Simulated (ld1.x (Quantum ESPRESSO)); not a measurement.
# Pseudopotential generation for lead: ultrasoft, PBE

Aim: build the potential from the settings below, then test how well it stands in for the atom: other configurations, scattering, ghost states and the plane-wave cutoff that it needs.

Method: ld1.x (Quantum ESPRESSO) 7.5, PBE, scalar-relativistic.

**1. Starting point**

The settings as typed:

```json
{"element": "lead (Pb, Z = 82)", "type": "ultrasoft", "frozen core": "[Xe] 4f14", "valence charge": "14", "reference configuration": "5d10 6s2 6p2", "partial waves": "6s (bound): rcut 1.45, rcutus 1.90 bohr; 6s channel at 0.5 Ry: rcut 1.45, rcutus 1.90 bohr; 6p (bound): rcut 1.85, rcutus 2.10 bohr; 6p channel at 0.55 Ry: rcut 1.85, rcutus 2.10 bohr; 5d (bound): rcut 1.10, rcutus 1.35 bohr; 5d channel at -1.15 Ry: rcut 1.10, rcutus 1.35 bohr", "local potential": "all-electron potential smoothed inside 1.15 bohr (lloc = -1)", "core correction": "a·sin(br)/r model core inside 1.15 bohr", "augmentation charge": "PSQ, radius 0.80 bohr"}
```

The outer shells as boxes (Hund's rule for the drawing; the calculation is spin-unpolarised):

```
[Xe] core
4f [↑↓][↑↓][↑↓][↑↓][↑↓][↑↓][↑↓]
5d [↑↓][↑↓][↑↓][↑↓][↑↓]
6s [↑↓]
6p [↑ ][↑ ][  ]
```

**2. The generation run**

The input, Pb.in:

```
 &input
   title='Pb', zed=82., rel=1, dft='PBE', iswitch=3,
   config='[Xe] 4f14 5d10 6s2 6p2',
   nld=3, rlderiv=2.30, eminld=-4.0, emaxld=5.0, deld=0.02
 /
 &inputp
   pseudotype=3, tm=.true., lloc=-1, rcloc=1.15,
   nlcc=.true., rcore=1.15,
   which_augfun='PSQ', rmatch_augfun=0.80,
   file_pseudopw='Pb.UPF', file_wfcaegen='ae.wfc', file_wfcncgen='nc.wfc', file_beta='beta', file_chi='chi', file_wfcusgen='us.wfc'
 /
6
6S  1  0   2.00   0.00  1.45  1.90  0.0
6S  1  0   0.00   0.50  1.45  1.90  0.0
6P  2  1   2.00   0.00  1.85  2.10  0.0
6P  2  1   0.00   0.55  1.85  2.10  0.0
5D  3  2  10.00   0.00  1.10  1.35  0.0
5D  3  2   0.00  -1.15  1.10  1.35  0.0
 &test
   configts(1)='5d10 6s2 6p2'
 /
```

On the command line:

```bash
$ ld1.x < Pb.in > Pb.out
```

What the program wrote to Pb.out (without the banner and most projector matrices):

```text
     Program LD1 v.7.5
     --------------------------- All-electron run ----------------------------

     Pb
     scalar relativistic calculation

     atomic number is 82.00
     dft =PBE   lsd =0 sic =0 latt =0  beta=0.20 tr2=1.0E-14
     Exchange-correlation= PBE
                           (   1   4   3   4   0   0   0)
     mesh =1281 r(mesh) =  98.81810 a.u. xmin = -7.00 dx = 0.01250
     1 Ry =  13.60569312 eV, c = 137.03599908

     n l     nl                  e(Ry)          e(Ha)          e(eV)
     1 0     1S 1( 2.00)     -6478.0679     -3239.0339    -88138.6038
     2 0     2S 1( 2.00)     -1158.6573      -579.3286    -15764.3356
     2 1     2P 1( 6.00)      -993.6451      -496.8225    -13519.2297
     3 0     3S 1( 2.00)      -278.1385      -139.0693     -3784.2672
     3 1     3P 1( 6.00)      -230.8358      -115.4179     -3140.6813
     4 0     4S 1( 2.00)       -62.9731       -31.4865      -856.7923
     4 1     4P 1( 6.00)       -47.4752       -23.7376      -645.9325
     3 2     3D 1(10.00)      -182.6494       -91.3247     -2485.0723
     5 0     5S 1( 2.00)       -10.5956        -5.2978      -144.1611
     5 1     5P 1( 6.00)        -6.3087        -3.1544       -85.8346
     4 2     4D 1(10.00)       -29.5533       -14.7766      -402.0927
     4 3     4F 1(14.00)        -9.7674        -4.8837      -132.8923
     5 2     5D 1(10.00)        -1.5565        -0.7782       -21.1771
     6 0     6S 1( 2.00)        -0.8849        -0.4425       -12.0398
     6 1     6P 1( 2.00)        -0.2571        -0.1285        -3.4974

     final scf error:  3.7E-15 reached in  31 iterations

     Etot =  -41763.824751 Ry,  -20881.912375 Ha, -568225.783204 eV

     Ekin =   47222.243069 Ry,   23611.121535 Ha,  642491.347777 eV
     Encl = -104292.783425 Ry,  -52146.391713 Ha,-1418975.606225 eV
     Eh   =   16079.498780 Ry,    8039.749390 Ha,  218772.725967 eV
     Exc  =    -772.783175 Ry,    -386.391587 Ha,  -10514.250723 eV

     normalization and overlap integrals

     s(1S/1S) =  1.000000  <r> =   0.0160  <r2> =    0.0004  r(max) =   0.0099
     s(2S/2S) =  1.000000  <r> =   0.0676  <r2> =    0.0054  r(max) =   0.0575
     s(2P/2P) =  1.000000  <r> =   0.0614  <r2> =    0.0046  r(max) =   0.0476
     s(3S/3S) =  1.000000  <r> =   0.1745  <r2> =    0.0348  r(max) =   0.1601
     s(3P/3P) =  1.000000  <r> =   0.1765  <r2> =    0.0361  r(max) =   0.1622
     s(4S/4S) =  1.000000  <r> =   0.3842  <r2> =    0.1665  r(max) =   0.3609
     s(4P/4P) =  1.000000  <r> =   0.4100  <r2> =    0.1909  r(max) =   0.3842
     s(3D/3D) =  1.000000  <r> =   0.1599  <r2> =    0.0299  r(max) =   0.1311
     s(5S/5S) =  1.000000  <r> =   0.8534  <r2> =    0.8160  r(max) =   0.7932
     s(5P/5P) =  1.000000  <r> =   0.9771  <r2> =    1.0769  r(max) =   0.8766
     s(4D/4D) =  1.000000  <r> =   0.4310  <r2> =    0.2143  r(max) =   0.3890
     s(4F/4F) =  1.000000  <r> =   0.4539  <r2> =    0.2467  r(max) =   0.3520
     s(5D/5D) =  1.000000  <r> =   1.3050  <r2> =    1.9863  r(max) =   1.0707
     s(6S/6S) =  1.000000  <r> =   2.3105  <r2> =    6.0709  r(max) =   1.9509
     s(6P/6P) =  1.000000  <r> =   3.3779  <r2> =   13.3649  r(max) =   2.6665

     ------------------------ End of All-electron run ------------------------

     --------------------- Generating US pseudopotential ---------------------

      Generating local potential from pseudized AE potential:
      Matching radius rcloc =   1.1500

      Local pseudo, rcloc= 1.154 Estimated cut-off energy=    18.91 Ry

      Computing core charge for nlcc:

       r > 1.15 : true rho core
       r < 1.15 : rho core = a sin(br)/r    a=  13.46  b=   2.28

      Integrated core pseudo-charge :   9.18
      Wfc-us  6S rcutus= 1.903  Estimated cut-off energy=    12.09 Ry
      Wfc-us  6S rcutus= 1.903  Estimated cut-off energy=    14.02 Ry
      Wfc-us  6P rcutus= 2.103  Estimated cut-off energy=    16.02 Ry
      Wfc-us  6P rcutus= 2.103  Estimated cut-off energy=    16.95 Ry
      Wfc-us  5D rcutus= 1.341  Estimated cut-off energy=    63.81 Ry
      Wfc-us  5D rcutus= 1.341  Estimated cut-off energy=    64.85 Ry

     Q pseudized with Bessel functions
     Expected ecutrho=     586.1059 due to l1=  2   l2=  2

     ------------------- End of pseudopotential generation -------------------

     [... the all-electron block is printed once more ...]


     Computing logarithmic derivative in   2.30954
     Computing logarithmic derivative in   2.30954
     Computing the partial wave expansion
     R is outside the sphere for l=    0 j= 0.00
     R is outside the sphere for l=    0 j= 0.00
     R is outside the sphere for l=    1 j= 0.00
     R is outside the sphere for l=    1 j= 0.00
     R is outside the sphere for l=    2 j= 0.00
     R is outside the sphere for l=    2 j= 0.00

     ---------------------- Testing the pseudopotential ----------------------

     Pb
     scalar relativistic calculation

     atomic number is 82.00   valence charge is 14.00
     dft =PBE   lsd =0 sic =0 latt =0  beta=0.20 tr2=1.0E-14
     mesh =1281 r(mesh) =  98.81810 xmin = -7.00 dx = 0.01250

     n l     nl             e AE (Ry)        e PS (Ry)    De AE-PS (Ry)
     3 2     5D   1(10.00)       -1.55649       -1.55650        0.00001
     1 0     6S   1( 2.00)       -0.88491       -0.88492        0.00000
     2 1     6P   1( 2.00)       -0.25706       -0.25706       -0.00000

     eps = 1.3E-15  iter =  4

     Etot =  -41763.824751 Ry,  -20881.912375 Ha, -568225.783204 eV
     Etotps =  -136.772391 Ry,     -68.386195 Ha,   -1860.883177 eV

     Ekin =      79.121876 Ry,      39.560938 Ha,    1076.507959 eV
     Encl =    -307.947895 Ry,    -153.973947 Ha,   -4189.844552 eV
     Ehrt =     106.884682 Ry,      53.442341 Ha,    1454.240187 eV
     Ecxc =     -34.672101 Ry,     -17.336051 Ha,    -471.737968 eV
     (Ecc =     -14.767626 Ry,      -7.383813 Ha,    -200.923784 eV)
     Epseu=      19.841047 Ry,       9.920524 Ha,     269.951198 eV

     ---------------------- End of pseudopotential test ----------------------
```

It took 1.7 s on 1 thread of Neoverse-V2, shared host. This counts the later configuration tests of the new file too.

Partial waves on a coarse radial grid (AE all-electron, PS pseudo):

```
r (bohr)    5d AE   5d PS    6p AE   6p PS
   0.105   0.3343  0.0053  -0.0952  0.0008
   0.210  -0.1565  0.0403   0.0261  0.0033
   0.315  -0.4910  0.1246   0.1620  0.0078
   0.420  -0.3485  0.2616   0.0787  0.0147
   0.525   0.0083  0.4371  -0.0784  0.0247
   0.630   0.3725  0.6243  -0.2007  0.0382
   0.735   0.6577  0.7927  -0.2553  0.0558
   0.840   0.8456  0.9175  -0.2476  0.0780
   0.945   0.9474  0.9866  -0.1955  0.1049
   1.050   0.9827  1.0025  -0.1168  0.1367
   1.155   0.9719  0.9789  -0.0260  0.1729
   1.260   0.9312  0.9320   0.0672  0.2131
   1.365   0.8729  0.8729   0.1564  0.2564
   1.470   0.8056  0.8056   0.2384  0.3016
   1.575   0.7351  0.7351   0.3112  0.3475
   1.680   0.6651  0.6651   0.3744  0.3926
   1.785   0.5980  0.5980   0.4281  0.4356
   1.890   0.5351  0.5351   0.4727  0.4748
   1.995   0.4770  0.4770   0.5090  0.5093
   2.100   0.4239  0.4239   0.5378  0.5378
   2.205   0.3759  0.3759   0.5599  0.5599
   2.310   0.3327  0.3327   0.5761  0.5761
   2.415   0.2940  0.2940   0.5872  0.5872
   2.520   0.2595  0.2595   0.5937  0.5937
   2.625   0.2288  0.2288   0.5963  0.5963
   2.730   0.2016  0.2016   0.5956  0.5956
```

**3. Configuration tests**

The input, Pb.test.in:

```
 &input
   title='Pb', zed=82., rel=1, dft='PBE', iswitch=2,
   config='[Xe] 4f14 5d10 6s2 6p2'
 /
 &test
   file_pseudo='Pb.UPF', nconf=8,
   configts(1)='5d10 6s2 6p2',
   configts(2)='5d10 6s2 6p1',
   configts(3)='5d10 6s2 6p0',
   configts(4)='5d10 6s1 6p0',
   configts(5)='5d9 6s2 6p2',
   configts(6)='5d10 6s2 6p1.5',
   configts(7)='5d10 6s2 6p2.3',
   configts(8)='5d10 6s1 6p3'
 /
```

On the command line:

```bash
$ ld1.x < Pb.test.in > Pb.test.out
```

Pb.test.out, the pseudopotential blocks:

```text
     ---------------------- Testing the pseudopotential ----------------------

     Pb
     scalar relativistic calculation

     atomic number is 82.00   valence charge is 14.00
     dft =PBE   lsd =0 sic =0 latt =0  beta=0.20 tr2=1.0E-14
     mesh =1281 r(mesh) =  98.81810 xmin = -7.00 dx = 0.01250

     n l     nl             e AE (Ry)        e PS (Ry)    De AE-PS (Ry)
     3 2     5D   1(10.00)       -1.55649       -1.55650        0.00001
     1 0     6S   1( 2.00)       -0.88491       -0.88492        0.00000
     2 1     6P   1( 2.00)       -0.25706       -0.25706       -0.00000

     eps = 1.3E-15  iter =  4

     Etot =  -41763.824751 Ry,  -20881.912375 Ha, -568225.783202 eV
     Etotps =  -136.772391 Ry,     -68.386195 Ha,   -1860.883177 eV

     Ekin =      79.121876 Ry,      39.560938 Ha,    1076.507959 eV
     Encl =    -307.947895 Ry,    -153.973947 Ha,   -4189.844552 eV
     Ehrt =     106.884682 Ry,      53.442341 Ha,    1454.240187 eV
     Ecxc =     -34.672101 Ry,     -17.336051 Ha,    -471.737968 eV
     (Ecc =     -14.767626 Ry,      -7.383813 Ha,    -200.923784 eV)
     Epseu=      19.841047 Ry,       9.920524 Ha,     269.951198 eV

     ---------------------- End of pseudopotential test ----------------------

     ---------------------- Testing the pseudopotential ----------------------

     Pb
     [...]
     n l     nl             e AE (Ry)        e PS (Ry)    De AE-PS (Ry)
     3 2     5D   1(10.00)       -2.12059       -2.12056       -0.00003
     1 0     6S   1( 2.00)       -1.41319       -1.41321        0.00002
     2 1     6P   1( 1.00)       -0.72442       -0.72443        0.00001

     eps = 6.9E-15  iter = 16

     Etot =  -41763.341467 Ry,  -20881.670733 Ha, -568219.207784 eV
     Etotps =  -136.288881 Ry,     -68.144441 Ha,   -1854.304697 eV
     dEtot_ae =       0.483284 Ry
     dEtot_ps =       0.483509 Ry,   Delta E=      -0.000225 Ry

     [...]
     ---------------------- End of pseudopotential test ----------------------

     ---------------------- Testing the pseudopotential ----------------------

     Pb
     [...]
     n l     nl             e AE (Ry)        e PS (Ry)    De AE-PS (Ry)
     3 2     5D   1(10.00)       -2.78165       -2.78184        0.00019
     1 0     6S   1( 2.00)       -2.01698       -2.01710        0.00011
     2 1     6P   1( 0.00)       -1.26226       -1.26233        0.00007

     eps = 3.4E-15  iter =  9

     Etot =  -41762.353306 Ry,  -20881.176653 Ha, -568205.763176 eV
     Etotps =  -135.300214 Ry,     -67.650107 Ha,   -1840.853191 eV
     dEtot_ae =       1.471445 Ry
     dEtot_ps =       1.472177 Ry,   Delta E=      -0.000732 Ry

     [...]
     ---------------------- End of pseudopotential test ----------------------

     ---------------------- Testing the pseudopotential ----------------------

     Pb
     [...]
     n l     nl             e AE (Ry)        e PS (Ry)    De AE-PS (Ry)
     3 2     5D   1(10.00)       -3.63340       -3.63492        0.00152
     1 0     6S   1( 1.00)       -2.75538       -2.75613        0.00075
     2 1     6P   1( 0.00)       -1.91770       -1.91809        0.00038

     eps = 7.3E-15  iter = 12

     Etot =  -41759.971226 Ry,  -20879.985613 Ha, -568173.353323 eV
     Etotps =  -132.916869 Ry,     -66.458435 Ha,   -1808.426135 eV
     dEtot_ae =       3.853525 Ry
     dEtot_ps =       3.855521 Ry,   Delta E=      -0.001996 Ry

     [...]
     ---------------------- End of pseudopotential test ----------------------

     ---------------------- Testing the pseudopotential ----------------------

     Pb
     [...]
     n l     nl             e AE (Ry)        e PS (Ry)    De AE-PS (Ry)
     3 2     5D   1( 9.00)       -2.46197       -2.47235        0.01038  !
     1 0     6S   1( 2.00)       -1.58464       -1.58534        0.00070
     2 1     6P   1( 2.00)       -0.83129       -0.83159        0.00030

     eps = 1.6E-15  iter = 13

     Etot =  -41761.828340 Ry,  -20880.914170 Ha, -568198.620652 eV
     Etotps =  -134.770628 Ry,     -67.385314 Ha,   -1833.647813 eV
     dEtot_ae =       1.996411 Ry
     dEtot_ps =       2.001762 Ry,   Delta E=      -0.005352 Ry

     [...]
     ---------------------- End of pseudopotential test ----------------------

     ---------------------- Testing the pseudopotential ----------------------

     Pb
     [...]
     n l     nl             e AE (Ry)        e PS (Ry)    De AE-PS (Ry)
     3 2     5D   1(10.00)       -1.82380       -1.82378       -0.00003
     1 0     6S   1( 2.00)       -1.13725       -1.13725        0.00001
     2 1     6P   1( 1.50)       -0.47991       -0.47991        0.00000

     eps = 5.7E-15  iter =  7

     Etot =  -41763.641607 Ry,  -20881.820804 Ha, -568223.291409 eV
     Etotps =  -136.589172 Ry,     -68.294586 Ha,   -1858.390358 eV
     dEtot_ae =       0.183143 Ry
     dEtot_ps =       0.183219 Ry,   Delta E=      -0.000075 Ry

     [...]
     ---------------------- End of pseudopotential test ----------------------

     ---------------------- Testing the pseudopotential ----------------------

     Pb
     [...]
     n l     nl             e AE (Ry)        e PS (Ry)    De AE-PS (Ry)
     3 2     5D   1(10.00)       -1.41419       -1.41423        0.00004
     1 0     6S   1( 2.00)       -0.74856       -0.74857        0.00001
     2 1     6P   1( 2.30)       -0.13670       -0.13670       -0.00000

     eps = 2.9E-16  iter =  6

     Etot =  -41763.883499 Ry,  -20881.941749 Ha, -568226.582509 eV
     Etotps =  -136.831163 Ry,     -68.415581 Ha,   -1861.682812 eV
     dEtot_ae =      -0.058748 Ry
     dEtot_ps =      -0.058772 Ry,   Delta E=       0.000024 Ry

     [...]
     ---------------------- End of pseudopotential test ----------------------

     ---------------------- Testing the pseudopotential ----------------------

     Pb
     [...]
     n l     nl             e AE (Ry)        e PS (Ry)    De AE-PS (Ry)
     3 2     5D   1(10.00)       -1.68117       -1.68143        0.00026
     1 0     6S   1( 1.00)       -0.96606       -0.96624        0.00018
     2 1     6P   1( 3.00)       -0.31000       -0.31000        0.00000

     eps = 1.9E-15  iter = 13

     Etot =  -41763.182638 Ry,  -20881.591319 Ha, -568217.046807 eV
     Etotps =  -136.130051 Ry,     -68.065026 Ha,   -1852.143702 eV
     dEtot_ae =       0.642113 Ry
     dEtot_ps =       0.642340 Ry,   Delta E=      -0.000226 Ry

     [...]
     ---------------------- End of pseudopotential test ----------------------
```

Energies count from the reference configuration 5d10 6s2 6p2; the error is all-electron less pseudo.

| valence configuration | charge | ΔE all-electron (eV) | error AE − PS (meV) |
| --- | --- | --- | --- |
| 5d10 6s2 6p1 | +1 | 6.575 | -3.1 |
| 5d10 6s2 6p0 | +2 | 20.020 | -10.0 |
| 5d10 6s1 6p0 | +3 | 52.430 | -27 |
| 5d9 6s2 6p2 | +1 | 27.163 | -73 |
| 5d10 6s2 6p1.5 | +0.5 | 2.492 | -1.0 |
| 5d10 6s2 6p2.3 | -0.3 | -0.799 | +0.3 |
| 5d10 6s1 6p3 | 0 | 8.736 | -3.1 |

**4. Does it scatter like the atom?**

Taken from the files of the generation run. The phase is arctan(r·u′/u) with u = r·R, unwrapped, with energies in Ry. A pole is an energy at which the radial function vanishes at the test radius. The pseudo phase is shifted by a multiple of π to meet the all-electron one at the reference energy. Levels narrower than the energy grid can be missing from the poles. The last column is the largest difference on the grid between −1 and +1 Ry.

```tsv
channel	radius (bohr)	reference (Ry)	poles AE	poles PS	window around the reference with phases within 0.05 rad (Ry)	largest difference near zero (rad)
s	2.31	-0.88	1.54	1.54, 4.72	below 4.0	0.000
p	2.31	-0.26	3.76	3.65	the whole range	0.000
d	2.31	-1.56	-1.23	-1.23	the whole range	0.001
```

Phases (rad) along the scan:

| E (Ry) | d AE | d PS | s AE | s PS |
| --- | --- | --- | --- | --- |
| -4.00 | 1.332 | 1.332 | 1.282 | 1.282 |
| -3.52 | 1.307 | 1.307 | 1.246 | 1.245 |
| -3.04 | 1.269 | 1.269 | 1.193 | 1.192 |
| -2.56 | 1.195 | 1.195 | 1.109 | 1.109 |
| -2.08 | 0.948 | 0.948 | 0.956 | 0.956 |
| -1.60 | -1.099 | -1.099 | 0.613 | 0.613 |
| -1.12 | -1.615 | -1.615 | -0.189 | -0.189 |
| -0.64 | -1.729 | -1.729 | -0.945 | -0.945 |
| -0.16 | -1.796 | -1.797 | -1.260 | -1.260 |
| 0.32 | -1.859 | -1.860 | -1.406 | -1.406 |
| 0.80 | -1.934 | -1.935 | -1.490 | -1.490 |
| 1.28 | -2.041 | -2.043 | -1.546 | -1.546 |
| 1.76 | -2.220 | -2.225 | -1.589 | -1.589 |
| 2.24 | -2.576 | -2.588 | -1.624 | -1.625 |
| 2.72 | -3.250 | -3.273 | -1.657 | -1.659 |
| 3.20 | -3.902 | -3.920 | -1.688 | -1.696 |
| 3.68 | -4.237 | -4.247 | -1.723 | -1.743 |
| 4.16 | -4.405 | -4.412 | -1.762 | -1.848 |
| 4.64 | -4.503 | -4.508 | -1.812 | -4.606 |

**5. Cutoff and ghost test in a Bessel basis**

A separate test, outside the generator: the pseudo-atom's Hamiltonian at the reference potential is diagonalised in spherical Bessel functions j_l(qr) that vanish at 20 bohr, with q² up to the cutoff.

All-electron valence levels (Ry): 6s -0.8849, 6p -0.2571, 5d -1.5565. The lowest levels of each channel (Ry) by cutoff; the last column sums, over occupied levels, occupation times the distance from the level at 400 Ry. A positive value at high cutoff is not a bound level.

```csv
cutoff (Ry),s #1,s #2,p #1,p #2,d #1,f #1,Σ f·Δε (mRy)
8,-5.3053,-0.8657,-0.2603,0.0211,-0.1456,0.1025,14154.6
18,-21.4495,-0.8844,-4.5009,-0.2569,-0.8699,0.1025,6868.2
35,-29.4069,-0.8849,-7.3492,-0.2571,-1.4618,0.1025,947.5
55,-31.0563,-0.8849,-8.2105,-0.2571,-1.5545,0.1025,20.7
60,-31.1499,-0.8849,-8.2969,-0.2571,-1.5557,0.1025,9.1
90,-31.3310,-0.8850,-8.5153,-0.2571,-1.5563,0.1025,3.0
110,-31.3432,-0.8850,-8.5366,-0.2571,-1.5565,0.1025,0.9
140,-31.3457,-0.8850,-8.5409,-0.2571,-1.5565,0.1025,0.6
400,-31.3461,-0.8850,-8.5418,-0.2571,-1.5566,0.1025,0.0
```

The sum stays within 10 mRy from 60 Ry and within 1 mRy from 110 Ry. The sum leaves out empty levels, which can need more. Ghost test: ghost states, bound below the all-electron valence or empty levels of the same l: s at -426.5 eV, p at -116.2 eV.

**6. Results**

```
                                                quantity                             value
               cutoffs for 10 and 1 mRy, occupied levels                  60 Ry and 110 Ry
                                            bound ghosts  s at -426.49 eV, p at -116.22 eV
                            largest test error (AE − PS)          -73 meV, for 5d9 6s2 6p2
largest phase difference near zero energy, channels read                         0.001 rad
         lowest eigenvalue of the overlap (Bessel basis)                         0.369 (s)
               density cutoff estimated by the generator                            586 Ry
```

In words: A bound ghost (s, p) makes it unfit for use: electrons can fall into a state that the atom doesn't have. By total energies transferability is fair: the largest error is 73 meV on 27.2 eV, for 5d9 6s2 6p2. The potential is of middling hardness: the looser tolerance needs 60 Ry. The slowest occupied level is 5d: taken alone it needs 60 Ry to come within 1 mRy, against 15 Ry for 6p. Near zero energy the phases of the channels with partial waves agree within 0.001 rad.
